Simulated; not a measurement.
## CH2FNSn, SMILES N#[C][SnH2][F]: vertical energies of changing the electron count, step by step

Computed with an electronic-structure code through its Python package.

Input file `ch2fnsn.xyz`:
```text
6

N     2.12030   -1.30230    1.10230
C     1.17020   -0.70480    0.61620
Sn   -0.48330    0.30430   -0.25330
F    -1.71680   -0.97890   -0.79790
H     0.09750    1.20530   -1.64970
H    -1.14580    1.41230    0.93640
```

Run as a notebook:

In [1]:
```python
import dft as az
```

In [2]:
```python
def energy(molecule, charge=0, unpaired=0):
    calc = (
        molecule.calculation()
        .basis(gaussian='def2-TZVP')
        .functional('PBE0')
    )
    if charge:
        calc = calc.charge(charge)
    if unpaired:
        calc = calc.spin('collinear', total=unpaired)
    report = calc.run().report
    if report['published_state_doubts']:
        print('  doubts:', report['published_state_doubts'])
    return report['free_energy_ev']
```

In [3]:
```python
system = az.Crystal.molecule_from_extxyz('ch2fnsn.xyz')
```

In [4]:
```python
parent = energy(system, 0, 0)
cation = energy(system, 1, 1)
print(f'E(N)   = {parent:.5f} eV')
print(f'E(N-1) = {cation:.5f} eV  (1 unpaired)')
print(f'vertical ionisation energy {cation - parent:.3f} eV')
```
```text
E(N)   = -11103.88106 eV
E(N-1) = -11092.22085 eV  (1 unpaired)
vertical ionisation energy 11.660 eV
```

At this unrelaxed geometry removing an electron costs 11.66 eV.

Total energies depend on the basis set; only differences at equal settings carry meaning. The geometry is a force-field or estimated start, not a minimum of this method, and the basis set is short of its limit. All parts are taken at fixed geometry, without zero-point energy. At an unrelaxed start these energies can be a whole eV from those at the minimum, and a small affinity can change sign. def2 sets replace the cores of elements past krypton by effective core potentials. Hardware and time: 23 s on 1 thread of Arm Neoverse V1, on a shared host, peak memory 0.41 GiB.
